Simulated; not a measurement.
# PrH2Ir: from a guess to a relaxed structure

Where does this trial cell of PrH2Ir go when cell and atoms are let free?

Method: DFT PBE, scalar-relativistic, plane waves, PAW; 4f electrons in the core of a trivalent norm-conserving potential.

**1. The structure to begin with**

It takes space group P6/mmm (No. 191, hexagonal). Conventional cell: a = 3.495 Å, b = 3.495 Å, c = 5.760 Å, α = 90.00°, β = 90.00°, γ = 120.00°. Pr (site symmetry 6/mmm) is surrounded by 6 H at 2.02 Å. H (site symmetry -6m2) has 3 Pr at 2.02 Å and 3 H at 2.02 Å in its first shell of neighbours. Ir (site symmetry 6/mmm) is surrounded by 2 Pr at 2.88 Å.

Structure file:

```cif
data_structure
_symmetry_space_group_name_H-M 'P6/mmm'
_symmetry_Int_Tables_number 191
_cell_length_a 3.4945
_cell_length_b 3.4945
_cell_length_c 5.7596
_cell_angle_alpha 90.000
_cell_angle_beta 90.000
_cell_angle_gamma 120.000
_cell_volume 60.91
loop_
_atom_site_label
_atom_site_type_symbol
_atom_site_symmetry_multiplicity
_atom_site_Wyckoff_symbol
_atom_site_fract_x
_atom_site_fract_y
_atom_site_fract_z
_atom_site_occupancy
Pr1 Pr 1 b 0.00000 0.00000 0.50000 1
H1 H 2 d 0.33333 0.66667 0.50000 1
Ir1 Ir 1 a 0.00000 0.00000 0.00000 1
```

The cell is invented: random cell by space group and Wyckoff sites (P6/mmm, No. 191). Its size is a rough estimate.

**2. Probe: one point on a coarse mesh**

input.yaml

```yaml
crystal:
  lattice:
    - [3.49454738, 0.0, 0.0]
    - [-1.74727369, 3.02636681, 0.0]
    - [0.0, 0.0, 5.75964503]
  atoms:
    - { symbol: Pr, position: [0.0, 0.0, 0.5] }
    - { symbol: H, position: [0.33333333, 0.66666667, 0.5] }
    - { symbol: H, position: [0.66666667, 0.33333333, 0.5] }
    - { symbol: Ir, position: [0.0, 0.0, 0.0] }
basis:
  ecutwfc: 660
kpoints:
  mp_grid: { grid: [6, 6, 4] }
hamiltonian:
  xc: pbe
  pseudopotentials:
    kind: paw
    paw: { Pr: "pseudopotentials/pbe/nc/lanthanide_3plus/Pr.nc.paw" }
scf:
  occupations: { method: gaussian, width: 0.1 }
  lower_state_search: "off"
output:
  forces: true
  stress: true
  eigenvalues: true
```

Launch:

```sh
dft run input.yaml --threads 1 --pin off --max-ram 2560MiB --backend cpu --events-out ev --progress --plain --runs-dir out
```

The program printed (excerpt; [...] marks lines left out):

```text
[...]
SCF converged after 12 iterations
Free energy (F): -12966.329215 eV
[...]
E sigma→0 (E₀):  -12966.318181 eV
Entropy (-TS):   -0.022068 eV (-5.517 meV/atom)
Fermi energy:    10.366235 eV
[...]
--- Forces (eV/Å), atoms counted from 1 ---
  atom   1  Pr    -0.00000000     0.00000000     0.00000000
  atom   2  H      0.00000000     0.00000000     0.00000000
  atom   3  H     -0.00000000    -0.00000000    -0.00000000
  atom   4  Ir    -0.00000000    -0.00000000     0.00000000
[...]
--- Stress (GPa, compression-positive) ---
       16.840939       0.000000      -0.000000
        0.000000      16.840939       0.000000
       -0.000000       0.000000      -1.775764
  P = ⅓ Tr σ = 10.6354 GPa (106.354 kbar)
--- Band table (eV; the first three rows and the last of 21) ---
  k-point 0: bands = ["-80.2142", "-37.2199", "-37.2199", "-36.8403", "-23.9672", "-6.1657", "-5.2692", "-5.2692", "4.3646", "6.5924", "8.6191", "9.5313", "9.5313", "10.1023", "10.1023", "11.5990", "13.1285", "13.1285", "13.2045"]
[...]
```

Run time: 4.1 s. Hardware: 1 thread of Arm Neoverse V1, shared host; peak memory 0.33 GiB.

The probe gives pressure 10.6 GPa, largest force 0.00 eV/Å, gap on this mesh none (metal). A cheap, loose relaxation comes first.

**3. A loose first relaxation**

input.yaml: that of step 2 with these lines changed.

```diff
@@ -26 +26,6 @@
   eigenvalues: true
+relax:
+  adjacent_minimum: "off"
+  f_tol: 0.04
+  max_steps: 70
+  cell: { stress_tol: 0.4 }
```

Launch:

```sh
dft run input.yaml --threads 1 --pin off --max-ram 2560MiB --backend cpu --events-out ev --progress --plain --runs-dir out
```

The program printed:

```text
Warning: RAYON_NUM_THREADS=1 ignored (pool sized by the plan → 1); use --threads N
Pr: read from a norm-conserving record beside PAW files; such a site has no one-centre terms, and under a hybrid no exact exchange with its core (scaled_semilocal), whatever hamiltonian.pseudopotentials.frozen_core_exchange says
Engine: dft, aarch64-unknown-linux-gnu
Pseudopotentials: kind: paw
Pseudopotential: Pr, nc, valence charge 11, recommended cutoff 653.07327 eV (normal), <dir>
Pseudopotential: H, paw, valence charge 1, recommended cutoff 420 eV (normal), H.paw
Pseudopotential: Ir, paw, valence charge 17, recommended cutoff 420 eV (normal), Ir.paw
Functional definition: PBE
  parameter kappa = 0.804
  parameter beta = 0.06672455060314922
  exchange = pbe_x(kappa = kappa, mu = beta*pi^2/3)
  correlation = pbe_c(beta = beta)
Crystal: 4 atoms, lattice volume = 60.913 Å³
Basis set: ecut = 660 eV, 2335 PW (Γ), exchange–correlation on 60×60×100 points (8 copies of the dense FFT grid, shifted against one another)
Bands: 19, of which v1, the nominal top of the filled ones, is band 15 counted from 1 (14 counted from 0)
Symmetry: 24 space group operations
Space group: P6/mmm (ITA 191), of the structure as read, at distance tolerance 3.9e-5 Å
k-points: 21 of 144
Non-local potential: Pr, projectors of the file, l = 0: 2, l = 1: 2, l = 2: 2, l = 3: 1
Non-local potential: H, projectors of the file, l = 0: 2, l = 1: 1
Non-local potential: Ir, projectors of the file, l = 0: 3, l = 1: 2, l = 2: 2, l = 3: 1
PAW form: soft (Blöchl's): semilocal exchange-correlation on the pseudo side does not see the compensation charge
PAW one-centre angular grid: H, 110 points (default); XC on 64 Gauss nodes
PAW one-centre angular grid: Ir, 590 points (default); XC on 64 Gauss nodes
Initial density: superposition of atomic densities (chi_scale 0.1, normalization cell, long waves kept (reshape's long-wave potential 0.01 eV rms))
Initial wavefunctions: pseudopotential atomic-orbital guess
Functional: x = pbe(κ = 0.804, μ = 0.2195149727645171), c = pbe(β = 0.06672455060314922)
SCF iter   1: F=—  HF=-12977.686455 eV  |F-HF|=—  |Δ(HF+E_count)|=         —  Δρ=2.30e-1  dr2=1.27e2  ethr=3.10e-3  ⟨swp⟩=5.5  Hψ=1723  notcnv=0
preconditioner: auto → Kerker (q_TF=auto, 2.425 Å⁻¹)  [metal: Δε(μ)=0.038 eV  Ē_g=5.090 eV  σ=0.100 eV  W_gap=0.21  n_scr=22 (ndim 8)  ℏωp=17.8 eV  f_vac=0.000  D(μ)=6.68/eV (n_scr^D=98)]
SCF iter   2: F=—  HF=-12970.666510 eV  |F-HF|=—  |Δ(HF+E_count)|=    7.02e0  Δρ=1.27e-1  dr2=3.56e1  ethr=3.10e-3  ⟨swp⟩=3.5  Hψ=909  notcnv=0  defer=1
SCF iter   3: F=—  HF=-12966.942033 eV  |F-HF|=—  |Δ(HF+E_count)|=    3.72e0  Δρ=3.82e-2  dr2=3.81e0  ethr=3.10e-3  ⟨swp⟩=3.0  Hψ=835  notcnv=0  defer=1
SCF iter   4: F=—  HF=-12966.372724 eV  |F-HF|=—  |Δ(HF+E_count)|=   5.69e-1  Δρ=1.70e-2  dr2=2.58e-1  ethr=3.10e-3  ⟨swp⟩=2.2  Hψ=660  notcnv=0  defer=2
SCF iter   5: F=—  HF=-12966.364484 eV  |F-HF|=—  |Δ(HF+E_count)|=   8.24e-3  Δρ=1.22e-2  dr2=3.08e-1  ethr=8.60e-4  ⟨swp⟩=2.0  Hψ=611  notcnv=0  defer=2
SCF iter   6: F=—  HF=-12966.329928 eV  |F-HF|=—  |Δ(HF+E_count)|=   3.46e-2  Δρ=2.16e-3  dr2=4.28e-3  ethr=8.60e-4  ⟨swp⟩=1.9  Hψ=437  notcnv=0  defer=2
SCF iter   7: F=—  HF=-12966.329906 eV  |F-HF|=—  |Δ(HF+E_count)|=   2.26e-5  Δρ=1.15e-3  dr2=3.82e-3  ethr=1.43e-5  ⟨swp⟩=2.4  Hψ=740  notcnv=0
SCF iter   8: F=—  HF=-12966.329309 eV  |F-HF|=—  |Δ(HF+E_count)|=   5.96e-4  Δρ=6.36e-4  dr2=4.08e-4  ethr=1.27e-5  ⟨swp⟩=1.0  Hψ=400  notcnv=0
SCF iter   9: F=—  HF=-12966.329238 eV  |F-HF|=—  |Δ(HF+E_count)|=   7.13e-5  Δρ=2.90e-4  dr2=1.35e-4  ethr=1.36e-6  ⟨swp⟩=2.3  Hψ=502  notcnv=0
SCF iter  10: F=—  HF=-12966.329216 eV  |F-HF|=—  |Δ(HF+E_count)|=   2.18e-5  Δρ=3.33e-5  dr2=6.79e-7  ethr=4.49e-7  ⟨swp⟩=1.3  Hψ=417  notcnv=0
SCF iter  11: F=—  HF=-12966.329215 eV  |F-HF|=—  |Δ(HF+E_count)|=   1.76e-6  Δρ=9.86e-6  dr2=8.10e-8  ethr=3.33e-10  ⟨swp⟩=7.5  Hψ=2141  notcnv=0
SCF iter  12: F=-12966.329215 eV  HF=-12966.329215 eV  |F-HF|=3.69e-9  |Δ(HF+E_count)|=   1.26e-8  Δρ=2.15e-6  dr2=4.32e-9  ethr=2.70e-10  ⟨swp⟩=3.0  Hψ=1387  notcnv=0
SCF 1 converged in 12 iterations: F = -12966.329215 eV  dr2 = 4.32e-9
relax step   1: F+E_penalty+E_count = -12966.32921454 eV  Δ(F+E_penalty+E_count) = +0.000e0 eV  max|allowed force component| = 4.626e-18 eV/Å  Δτ_max = 0.0000 Å  P = +10.635 GPa  Ω = 60.913 Å³  (12 SCF iters, dr2 threshold 1.00e-7 eV, accepted)
Crystal: 4 atoms, lattice volume = 66.614 Å³
Basis set: ecut = 660 eV, 2597 PW (Γ), exchange–correlation on 60×60×100 points (8 copies of the dense FFT grid, shifted against one another)
Initial density: handed on by an earlier stage of this run
Initial wavefunctions: those handed on with the density
SCF iter   1: F=—  HF=-12966.954607 eV  |F-HF|=—  |Δ(HF+E_count)|=         —  Δρ=4.48e-2  dr2=3.71e0  ethr=3.10e-3  ⟨swp⟩=6.4  Hψ=2044  notcnv=0
preconditioner: auto → Kerker (q_TF=auto, 2.389 Å⁻¹)  [metal: Δε(μ)=0.039 eV  Ē_g=8.980 eV  σ=0.100 eV  W_gap=0.21  n_scr=22 (ndim 8)  ℏωp=20.3 eV  f_vac=0.000  D(μ)=7.04/eV (n_scr^D=96)]
SCF iter   2: F=—  HF=-12966.792939 eV  |F-HF|=—  |Δ(HF+E_count)|=   1.62e-1  Δρ=1.68e-2  dr2=4.61e-1  ethr=3.10e-3  ⟨swp⟩=1.0  Hψ=567  notcnv=0
SCF iter   3: F=—  HF=-12966.764548 eV  |F-HF|=—  |Δ(HF+E_count)|=   2.84e-2  Δρ=8.61e-3  dr2=9.38e-2  ethr=1.54e-3  ⟨swp⟩=1.0  Hψ=399  notcnv=0
SCF iter   4: F=—  HF=-12966.758493 eV  |F-HF|=—  |Δ(HF+E_count)|=   6.06e-3  Δρ=3.37e-3  dr2=1.61e-2  ethr=3.13e-4  ⟨swp⟩=1.0  Hψ=480  notcnv=0
SCF iter   5: F=—  HF=-12966.756811 eV  |F-HF|=—  |Δ(HF+E_count)|=   1.68e-3  Δρ=1.34e-3  dr2=1.26e-3  ethr=5.38e-5  ⟨swp⟩=1.1  Hψ=442  notcnv=0
SCF iter   6: F=—  HF=-12966.756716 eV  |F-HF|=—  |Δ(HF+E_count)|=   9.57e-5  Δρ=5.12e-4  dr2=4.14e-4  ethr=4.19e-6  ⟨swp⟩=1.1  Hψ=450  notcnv=0
SCF iter   7: F=—  HF=-12966.756640 eV  |F-HF|=—  |Δ(HF+E_count)|=   7.57e-5  Δρ=1.13e-4  dr2=3.42e-5  ethr=1.38e-6  ⟨swp⟩=1.2  Hψ=403  notcnv=0
SCF iter   8: F=—  HF=-12966.756643 eV  |F-HF|=—  |Δ(HF+E_count)|=   3.09e-6  Δρ=3.90e-5  dr2=2.72e-6  ethr=1.14e-7  ⟨swp⟩=1.6  Hψ=439  notcnv=0
SCF iter   9: F=-12966.756643 eV  HF=-12966.756643 eV  |F-HF|=2.43e-7  |Δ(HF+E_count)|=   2.92e-7  Δρ=1.82e-5  dr2=3.02e-7  ethr=1.33e-9  ⟨swp⟩=6.0  Hψ=1800  notcnv=0
SCF 2 converged in 9 iterations: F = -12966.756643 eV  dr2 = 3.02e-7
relax step   2: F+E_penalty+E_count = -12966.75664259 eV  Δ(F+E_penalty+E_count) = -4.274e-1 eV  max|allowed force component| = 1.626e-19 eV/Å  Δτ_max = 0.0000 Å  P = +4.039 GPa  Ω = 66.614 Å³  energy of the carried Pulay correction = -1.838e-4 eV  (9 SCF iters, dr2 threshold 4.00e-7 eV, accepted)
Crystal: 4 atoms, lattice volume = 70.444 Å³
Basis set: ecut = 660 eV, 2681 PW (Γ), exchange–correlation on 60×60×100 points (8 copies of the dense FFT grid, shifted against one another)
SCF iter   1: F=—  HF=-12966.964454 eV  |F-HF|=—  |Δ(HF+E_count)|=         —  Δρ=3.28e-2  dr2=2.15e0  ethr=3.10e-3  ⟨swp⟩=6.1  Hψ=1855  notcnv=0
preconditioner: auto → Kerker (q_TF=auto, 2.366 Å⁻¹)  [metal: Δε(μ)=0.043 eV  Ē_g=8.898 eV  σ=0.100 eV  W_gap=0.23  n_scr=22 (ndim 8)  ℏωp=19.8 eV  f_vac=0.000  D(μ)=7.38/eV (n_scr^D=96)]
SCF iter   2: F=—  HF=-12966.865485 eV  |F-HF|=—  |Δ(HF+E_count)|=   9.90e-2  Δρ=1.19e-2  dr2=2.18e-1  ethr=3.10e-3  ⟨swp⟩=1.0  Hψ=567  notcnv=0
SCF iter   3: F=—  HF=-12966.851994 eV  |F-HF|=—  |Δ(HF+E_count)|=   1.35e-2  Δρ=7.84e-3  dr2=6.23e-2  ethr=7.25e-4  ⟨swp⟩=1.0  Hψ=399  notcnv=0
SCF iter   4: F=—  HF=-12966.847493 eV  |F-HF|=—  |Δ(HF+E_count)|=   4.50e-3  Δρ=2.75e-3  dr2=1.42e-2  ethr=2.08e-4  ⟨swp⟩=1.0  Hψ=399  notcnv=0
SCF iter   5: F=—  HF=-12966.846035 eV  |F-HF|=—  |Δ(HF+E_count)|=   1.46e-3  Δρ=1.00e-3  dr2=6.71e-4  ethr=4.73e-5  ⟨swp⟩=1.0  Hψ=399  notcnv=0
SCF iter   6: F=—  HF=-12966.845998 eV  |F-HF|=—  |Δ(HF+E_count)|=   3.67e-5  Δρ=6.24e-4  dr2=1.54e-4  ethr=2.24e-6  ⟨swp⟩=1.5  Hψ=589  notcnv=0
SCF iter   7: F=—  HF=-12966.845981 eV  |F-HF|=—  |Δ(HF+E_count)|=   1.70e-5  Δρ=1.23e-4  dr2=1.40e-5  ethr=5.12e-7  ⟨swp⟩=1.1  Hψ=402  notcnv=0
SCF iter   8: F=—  HF=-12966.845980 eV  |F-HF|=—  |Δ(HF+E_count)|=   1.15e-6  Δρ=4.83e-5  dr2=5.58e-6  ethr=4.68e-8  ⟨swp⟩=1.0  Hψ=400  notcnv=0
SCF iter   9: F=—  HF=-12966.845979 eV  |F-HF|=—  |Δ(HF+E_count)|=   6.39e-7  Δρ=2.21e-5  dr2=1.20e-6  ethr=1.86e-8  ⟨swp⟩=1.0  Hψ=399  notcnv=0
SCF iter  10: F=-12966.845979 eV  HF=-12966.845979 eV  |F-HF|=2.72e-7  |Δ(HF+E_count)|=   1.39e-7  Δρ=1.15e-5  dr2=2.95e-7  ethr=1.33e-9  ⟨swp⟩=4.0  Hψ=1213  notcnv=0
SCF 3 converged in 10 iterations: F = -12966.845979 eV  dr2 = 2.95e-7
relax step   3: F+E_penalty+E_count = -12966.84597865 eV  Δ(F+E_penalty+E_count) = -8.934e-2 eV  max|allowed force component| = 1.843e-18 eV/Å  Δτ_max = 0.0000 Å  P = +0.446 GPa  Ω = 70.444 Å³  energy of the carried Pulay correction = -2.990e-4 eV  (10 SCF iters, dr2 threshold 4.00e-7 eV, accepted)
Crystal: 4 atoms, lattice volume = 70.927 Å³
Basis set: ecut = 660 eV, 2729 PW (Γ), exchange–correlation on 60×60×100 points (8 copies of the dense FFT grid, shifted against one another)
iter 1 solved again at ethr=3.93e-5 eV; its pass at ethr=3.10e-3 eV (dr2=1.18e-2 eV) is discarded
SCF iter   1: F=—  HF=-12966.849394 eV  |F-HF|=—  |Δ(HF+E_count)|=         —  Δρ=2.92e-3  dr2=1.19e-2  ethr=3.93e-5  ⟨swp⟩=1.0  Hψ=2242  notcnv=0
preconditioner: auto → Kerker (q_TF=auto, 2.364 Å⁻¹)  [metal: Δε(μ)=0.018 eV  Ē_g=8.880 eV  σ=0.100 eV  W_gap=0.10  n_scr=22 (ndim 8)  ℏωp=19.7 eV  f_vac=0.000  D(μ)=8.87/eV (n_scr^D=122)]
SCF iter   2: F=—  HF=-12966.848540 eV  |F-HF|=—  |Δ(HF+E_count)|=   8.54e-4  Δρ=1.63e-3  dr2=3.28e-3  ethr=3.93e-5  ⟨swp⟩=1.0  Hψ=399  notcnv=0
SCF iter   3: F=—  HF=-12966.848247 eV  |F-HF|=—  |Δ(HF+E_count)|=   2.93e-4  Δρ=1.08e-3  dr2=1.36e-3  ethr=1.09e-5  ⟨swp⟩=1.0  Hψ=399  notcnv=0
SCF iter   4: F=—  HF=-12966.848092 eV  |F-HF|=—  |Δ(HF+E_count)|=   1.55e-4  Δρ=2.19e-4  dr2=5.13e-5  ethr=4.52e-6  ⟨swp⟩=1.0  Hψ=399  notcnv=0
SCF iter   5: F=—  HF=-12966.848084 eV  |F-HF|=—  |Δ(HF+E_count)|=   8.17e-6  Δρ=9.00e-5  dr2=7.78e-6  ethr=1.71e-7  ⟨swp⟩=2.5  Hψ=574  notcnv=0
SCF iter   6: F=-12966.848083 eV  HF=-12966.848083 eV  |F-HF|=4.56e-8  |Δ(HF+E_count)|=   5.99e-7  Δρ=1.73e-5  dr2=2.33e-7  ethr=1.33e-9  ⟨swp⟩=3.8  Hψ=1485  notcnv=0
SCF 4 converged in 6 iterations: F = -12966.848083 eV  dr2 = 2.33e-7
relax step   4: F+E_penalty+E_count = -12966.84808341 eV  Δ(F+E_penalty+E_count) = -2.105e-3 eV  max|allowed force component| = 1.879e-18 eV/Å  Δτ_max = 0.0000 Å  P = +0.068 GPa  Ω = 70.927 Å³  energy of the carried Pulay correction = -3.136e-4 eV  (6 SCF iters, dr2 threshold 4.00e-7 eV, accepted)
Basis set: ecut = 660 eV, 2729 PW (Γ), exchange–correlation on 64×64×96 points (8 copies of the dense FFT grid, shifted against one another)
Initial wavefunctions: pseudopotential atomic-orbital guess (no wavefunctions were taken with the density)
iter 1 solved again at ethr=9.77e-8 eV; its pass at ethr=3.10e-3 eV (dr2=2.93e-5 eV) is discarded
SCF iter   1: F=—  HF=-12966.848912 eV  |F-HF|=—  |Δ(HF+E_count)|=         —  Δρ=2.34e-4  dr2=1.56e-6  ethr=9.77e-8  ⟨swp⟩=3.4  Hψ=2778  notcnv=0
preconditioner: auto → Kerker (q_TF=auto, 2.364 Å⁻¹)  [metal: Δε(μ)=0.029 eV  Ē_g=8.885 eV  σ=0.100 eV  W_gap=0.16  n_scr=22 (ndim 8)  ℏωp=19.7 eV  f_vac=0.000  D(μ)=8.45/eV (n_scr^D=110)]
SCF iter   2: F=—  HF=-12966.849235 eV  |F-HF|=—  |Δ(HF+E_count)|=   3.23e-4  Δρ=1.20e-4  dr2=5.16e-7  ethr=5.20e-9  ⟨swp⟩=2.6  Hψ=618  notcnv=0
SCF iter   3: F=—  HF=-12966.849345 eV  |F-HF|=—  |Δ(HF+E_count)|=   1.11e-4  Δρ=2.55e-5  dr2=2.36e-7  ethr=1.72e-9  ⟨swp⟩=2.1  Hψ=600  notcnv=0
SCF iter   4: F=—  HF=-12966.849345 eV  |F-HF|=—  |Δ(HF+E_count)|=   1.20e-7  Δρ=5.74e-6  dr2=2.39e-8  ethr=7.86e-10  ⟨swp⟩=1.0  Hψ=399  notcnv=0
SCF iter   5: F=—  HF=-12966.849345 eV  |F-HF|=—  |Δ(HF+E_count)|=   1.76e-7  Δρ=1.91e-6  dr2=5.42e-9  ethr=7.97e-11  ⟨swp⟩=1.0  Hψ=399  notcnv=0
SCF iter   6: F=-12966.849345 eV  HF=-12966.849345 eV  |F-HF|=1.82e-11  |Δ(HF+E_count)|=   4.89e-9  Δρ=5.41e-7  dr2=3.04e-10  ethr=8.53e-12  ⟨swp⟩=4.0  Hψ=1342  notcnv=0
SCF 5 converged in 6 iterations: F = -12966.849345 eV  dr2 = 3.04e-10
relax step   5: F+E_penalty+E_count = -12966.84934548 eV  Δ(F+E_penalty+E_count) = -1.262e-3 eV  max|allowed force component| = 1.879e-18 eV/Å  Δτ_max = 0.0000 Å  P = +0.106 GPa  Ω = 70.927 Å³  stress off target by 2.00e-1 GPa  SCF on the basis re-selected at this cell (its energy is not comparable with the rows above)  (6 SCF iters)
basis re-selected at this cell: Δ(F+E_penalty+E_count) = -1.262e-3 eV, ΔP = +0.039 GPa vs the last step (what re-selecting the basis moved, of the pressure what is left beyond the Pulay correction that the steps carried, after the strain that the cell walked since its last selection, with what the two solves' SCF thresholds leave and, on support functions, any second-order correction that the steps lacked; it is no measure of the basis error at this ecutwfc). The dense FFT grid was sized anew with the basis: this SCF ran on 32×32×48 points, the steps before it on 30×30×50, so part of this shift can come from that change (see relax.cell in the input reference). This SCF's stress stands 2.00e-1 GPa from its target on what of the cell is left free (relax.cell.stress_tol is 4.00e-1 GPa) and its largest allowed force component is 1.88e-18 eV/Å (relax.f_tol is 4.00e-2 eV/Å): within both
SCF converged after 6 iterations
Free energy (F): -12966.849345 eV
Harris-Foulkes:  -12966.849345 eV  (|F-HF|=1.82e-11)
Internal energy: -12966.807075 eV  (E = F + TS)
E sigma→0 (E₀):  -12966.828210 eV
Entropy (-TS):   -0.042270 eV (-10.567 meV/atom)
Fermi energy:    8.132572 eV
--- Per-component energies (eV) ---
  E_band       = -405.240285
  E_kinetic    = 885.331168
  E_local      = -2642.648861  (includes V_loc(G=0)·N_el)
  E_nonlocal   = 142.415695
  E_hartree    = 968.990081
  E_xc         = -516.279710
  E_vxc        = -493.369985  (∫ρ·V_xc dr)
  E_paw        = -9225.612783  (= ΣΔE_a)
  E_vpaw       = -234.949243  (= ΣTr[D̂ρ^β])
  E_aug_tail   = -0.000049  (compensation charges beyond the density's cutoff)
  E_ewald      = -2579.002617
  E_smearing   = -0.042270  (= −TS)
  E_closure    = -0.000000  (closes the sum)
  Σ components = -12966.849345   (vs F -12966.849345, Δ=0.00e0)
--- Forces (eV/Å), atoms counted from 1 ---
  atom   1  Pr     0.00000000     0.00000000     0.00000000
  atom   2  H     -0.00000000     0.00000000    -0.00000000
  atom   3  H     -0.00000000    -0.00000000     0.00000000
  atom   4  Ir    -0.00000000     0.00000000     0.00000000
  max |Σ_I F_I| component: 2.17e-19 eV/Å
--- Stress (GPa, compression-positive) ---
        0.200462       0.000000      -0.000000
        0.000000       0.200462      -0.000000
       -0.000000      -0.000000      -0.081996
  P = ⅓ Tr σ = 0.1063 GPa (1.063 kbar)
--- Band table (eV; the first three rows and the last of 21) ---
  k-point 0: bands = ["-82.2330", "-39.2177", "-39.2177", "-39.0178", "-26.2373", "-8.4851", "-7.8120", "-7.8120", "3.0522", "5.1718", "6.6234", "7.5352", "7.5352", "7.6280", "7.6280", "9.6382", "11.2717", "11.2717", "11.4304"]
  k-point 1: bands = ["-82.2330", "-39.2177", "-39.2177", "-39.0183", "-26.2329", "-8.5563", "-7.8140", "-7.8140", "3.1544", "5.4484", "6.9009", "7.5505", "7.5505", "7.7818", "7.7818", "9.6434", "11.0116", "11.2252", "11.2252"]
  k-point 2: bands = ["-82.2330", "-39.2177", "-39.2177", "-39.0189", "-26.2285", "-8.6258", "-7.8161", "-7.8161", "3.2591", "5.4852", "7.5662", "7.5662", "7.9536", "7.9536", "8.0266", "9.6487", "9.7291", "11.1789", "11.1789"]
  k-point 20: bands = ["-82.2328", "-39.2245", "-39.2245", "-39.0178", "-26.1313", "-8.4984", "-8.4936", "-8.4936", "6.4078", "6.4078", "7.4534", "7.4534", "7.6369", "7.6369", "8.1103", "9.9574", "10.1521", "10.1521", "11.2896"]
--- Relaxed structure (4 steps of the walk, 4 accepted, 1 SCFs on fresh bases) ---
  F+E_penalty+E_count = -12966.84934548 eV   max|allowed force component| = 1.879e-18 eV/Å   (the final SCF, on the basis selected at the relaxed cell)
  cell:  # Å, volume = 70.9266 Å³
    - [3.794011152991246, -5.929809815689813e-33, -4.7547484381780594e-18]
    - [-1.897005576495623, 3.285710040731908, 2.3773742190890305e-18]
    - [-7.836683900358897e-18, 1.5035995706030879e-33, 5.689594107958802]
  atoms:
    - { symbol: Pr, position: [5.7777898331617076e-34, 7.512722827134735e-34, 0.5] }
    - { symbol: H, position: [0.33333333333333326, 0.6666666666666665, 0.5] }
    - { symbol: H, position: [0.6666666666666665, 0.33333333333333326, 0.5] }
    - { symbol: Ir, position: [2.8098324334208957e-34, 6.612836764126042e-34, 2.1769755503094647e-38] }
```

Wall time 17 s (1 thread of Arm Neoverse V1, shared host); peak memory 0.35 GiB.

Relaxation path:

| step | energy from step 1 (eV/cell) | largest force component (eV/Å) | pressure (GPa) | volume (Å³) |
| --- | --- | --- | --- | --- |
| 1 | 0.0000 | 0.0000 | 10.64 | 60.91 |
| 2 | -0.4274 | 0.0000 | 4.04 | 66.61 |
| 3 | -0.5168 | 0.0000 | 0.45 | 70.44 |
| 4 | -0.5189 | 0.0000 | 0.07 | 70.93 |
| 5 | -0.5201 | 0.0000 | 0.11 | 70.93 |

Step 1 is the start. Step 5 repeats the geometry before it on a plane-wave basis chosen anew for that cell, so its energy need not be comparable with the rows above.

|  | before | after | change |
| --- | --- | --- | --- |
| a (Å) | 3.495 | 3.794 | +8.6 % |
| b (Å) | 3.495 | 3.794 | +8.6 % |
| c (Å) | 5.760 | 5.690 | -1.2 % |
| volume (Å³/atom) | 15.23 | 17.73 | +16.4 % |
| shortest distance (Å) | 2.018 | 2.190 | +8.6 % |
| space group (0.01 Å) | P6/mmm | P6/mmm | same |


Forces and stress were held to the start's 24 operations: a distortion of lower symmetry was not tested.

(Continued in part 2 of 3.)
